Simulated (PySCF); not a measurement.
**C2H2FNTe (SMILES FC1N=C1[TeH]) at 6 levels**

We compute a comparison of 6 runs (HF/STO-3G, HF/def2-SVP, HF/def2-SVPD, wB97X/def2-TZVP, MP2/def2-SVP, CCSD(T)/3-21G) of C2H2FNTe. Input form: a Python script.

The calculation is run with PySCF 2.14.0.

**1. Starting point**

The species is C2H2FNTe (7 atoms), meant as a singlet with charge 0. As SMILES, `FC1N=C1[TeH]`. Geometry: relaxed at PBE0-D4/def2-TZVP. This is one conformer, not always the lowest.

Bond lengths: F1–C2 1.359 Å, C2–N3 1.458 Å, C2–C4 1.427 Å, N3–C4 1.268 Å, C4–Te5 2.057 Å, C2–H6 1.085 Å, Te5–H7 1.656 Å. Some angles: F1–C2–N3 116.7°, F1–C2–C4 119.3°, N3–C2–C4 52.1°, C2–N3–C4 62.7°, C2–C4–N3 65.2°, C2–C4–Te5 154.7°, N3–C4–Te5 140.0°, F1–C2–H6 110.6°, N3–C2–H6 120.5°, C4–C2–H6 125.7°.

**2. Energy and forces at HF/STO-3G (run 1)**

Input file run.py:

```python
from pyscf import gto

mol = gto.Mole()
mol.atom = '''
F     -0.304624    -3.768681     0.160627
C      0.646664    -1.567717     1.082624
N     -1.030279    -0.062172     2.668482
C     -0.571453     0.757024     0.463172
Te    -1.582457     3.674195    -1.897285
H      2.624641    -1.786925     1.575654
H      0.333159     2.625963    -4.139445
'''
mol.max_memory = 1860
mol.spin = 0
mol.unit = 'bohr'
mol.basis = 'sto-3g'
mol.verbose = 4
mol.charge = 0
mol.build()

mf = mol.RHF()
mf.conv_tol = 1e-10
mf.kernel()
if not mf.converged:
    mf = mf.newton().run(mf.mo_coeff, mf.mo_occ)

e_tot = mf.e_tot
print('E(%s) = %.9f' % ('HF', e_tot))
grad = mf.nuc_grad_method().kernel()
mf.analyze()
```

On the command line:

```sh
$ OMP_NUM_THREADS=1 python run.py
```

Output:

```text
PySCF version 2.14.0

[... 83 lines left out ...]
Two-electron Coulomb Energy =         3142.553276836492842
[... 11 lines left out ...]
MO #9   energy= -30.5617899176811  occ= 2
[... 9 lines left out ...]
MO #19  energy= -6.03190405555091  occ= 2
[... 9 lines left out ...]
MO #29  energy= -1.29064066677323  occ= 2
[... 9 lines left out ...]
MO #39  energy= -0.392229614533201 occ= 2
[... 9 lines left out ...]
MO #49  energy= 0.97018890761598   occ= 0
[... 59 lines left out ...]
Dipole moment(X, Y, Z, Debye):  1.57012,  1.06331, -2.23075
```

It took 9.3 s on 1 thread of Intel Xeon at 2.50GHz (Skylake/Cascade Lake), shared host; peak memory 0.12 GiB.

**3. Energy and gradient at HF/def2-SVP (core potential) (run 2)**

Input file calc.py:

```python
from pyscf import gto, scf

mol = gto.M(
    atom='''
F     -0.161200    -1.994300     0.085000
C      0.342200    -0.829600     0.572900
N     -0.545200    -0.032900     1.412100
C     -0.302400     0.400600     0.245100
Te    -0.837400     1.944300    -1.004000
H      1.388900    -0.945600     0.833800
H      0.176300     1.389600    -2.190500
''',
    verbose=4,
    max_memory=1860,
    basis='def2-svp',
    ecp={'Te': 'def2-svp'},
)

mf = scf.RHF(mol)
mf.conv_tol = 1e-10
mf.kernel()
if not mf.converged:
    mf = mf.newton().run(mf.mo_coeff, mf.mo_occ)

etot = mf.e_tot
print(f'total energy: {etot:.8f} hartree')
grad = mf.nuc_grad_method().kernel()
mf.analyze()
```

On the command line:

```sh
$ OMP_NUM_THREADS=1 python calc.py
```

Output:

```text
PySCF version 2.14.0

[... 101 lines left out ...]
MO #7   energy= -5.12653871969605  occ= 2
[... 16 lines left out ...]
MO #24  energy= -0.496227551602825 occ= 2
[... 16 lines left out ...]
MO #41  energy= 0.562892379756782  occ= 0
[... 16 lines left out ...]
MO #58  energy= 1.3394898409108    occ= 0
[... 16 lines left out ...]
MO #75  energy= 2.5565306637964    occ= 0
[... 16 lines left out ...]
MO #92  energy= 53.1513166098932   occ= 0
[... 102 lines left out ...]
Dipole moment(X, Y, Z, Debye):  1.39559,  2.39821, -2.18526
```

Wall time 20 s (1 thread of Intel Xeon at 2.50GHz (Skylake/Cascade Lake), shared host); peak memory 0.19 GiB.

Runs 3 to 5 aren't shown in full; the table further down has their settings and results.

**4. The energy at CCSD(T)/3-21G (run 6)**

Input file calc.py:

```python
from pyscf import gto, scf, cc

mol = gto.Mole()
mol.atom = '''
F     -0.304624    -3.768681     0.160627
C      0.646664    -1.567717     1.082624
N     -1.030279    -0.062172     2.668482
C     -0.571453     0.757024     0.463172
Te    -1.582457     3.674195    -1.897285
H      2.624641    -1.786925     1.575654
H      0.333159     2.625963    -4.139445
'''
mol.unit = 'bohr'
mol.basis = '3-21g'
mol.max_memory = 1860
mol.verbose = 4
mol.build()

hf = scf.RHF(mol)
hf.conv_tol = 1e-10
hf.kernel()
if not hf.converged:
    hf = hf.newton().run(hf.mo_coeff, hf.mo_occ)

mycc = cc.CCSD(hf, frozen=22)
mycc.kernel()
e_t = mycc.ccsd_t()
e_tot = mycc.e_tot + e_t
print(f'total energy: {e_tot:.8f} hartree')
hf.analyze()
```

On the command line:

```sh
$ OMP_NUM_THREADS=1 python calc.py
```

Output:

```text
PySCF version 2.14.0

[... 105 lines left out ...]
MO #1   energy= -1124.05582942597  occ= 2
[... 13 lines left out ...]
MO #15  energy= -22.4300941444401  occ= 2
[... 13 lines left out ...]
MO #29  energy= -1.38406001419558  occ= 2
[... 13 lines left out ...]
MO #43  energy= 0.134402667064315  occ= 0
[... 13 lines left out ...]
MO #57  energy= 1.04206106966678   occ= 0
[... 13 lines left out ...]
MO #71  energy= 4.04202106688794   occ= 0
[... 81 lines left out ...]
Dipole moment(X, Y, Z, Debye):  1.66550,  2.17602, -2.22400
```

Run time: 12 s. Hardware: 1 thread of Intel Xeon at 2.50GHz (Skylake/Cascade Lake), shared host; peak memory 0.2 GiB.

**5. All runs side by side**

```csv
run,level,core potential,integration grid,energy (Eh),dipole moment (D) of the reference,HOMO energy (eV),LUMO energy (eV),wall time
1,HF/STO-3G,–,–,-6774.781235,2.93,-7.23,6.61,9.3 s
2,HF/def2-SVP (core potential),def2-svp,–,-497.499489,3.53,-9.38,1.91,20 s
3,HF/def2-SVPD (core potential),def2-svp,–,-497.516043,3.44,-9.44,1.09,59 s
4,wB97X/def2-TZVP (core potential),def2-svp,5,-500.032690,3.27,-9.31,0.58,12 min
5,MP2/def2-SVP (core potential),def2-svp,–,-498.221936,3.53,-9.38,1.91,35 s
6,CCSD(T)/3-21G,–,–,-6812.570604,3.53,-9.29,1.98,12 s
```

**6. Results**

```
                                           quantity           value
                                run 6: total energy  -6812.57060 Eh
        run 6: dipole moment (Hartree–Fock density)          3.53 D
         run 6: HOMO energy (Hartree–Fock orbitals)        -9.29 eV
         run 6: LUMO energy (Hartree–Fock orbitals)         1.98 eV
       run 6: HOMO–LUMO gap (Hartree–Fock orbitals)        11.27 eV
run 6: correlation energy (22 core orbitals frozen)      -488.7 mEh
                              run 6: (T) correction      -15.33 mEh
                               run 6: T1 diagnostic           0.010
```

What this shows: Over runs 1, 2, 3, 4 the dipole moment (its size) runs from 2.93 D (HF/STO-3G) to 3.53 D (HF/def2-SVP). The two ends differ in basis and core potential. Over runs 1, 2, 3, 4 the HOMO–LUMO gap runs from 9.89 eV (wB97X/def2-TZVP) to 13.84 eV (HF/STO-3G). The two ends differ in method and basis and core potential. Some runs of one species differ in core potentials or relativity; totals across that change don't compare. In run 1 the basis is minimal, so the values are rough. In runs 1, 6 relativity is left out where basis or elements ask for it. All runs together took 14 min, the longest 12 min.
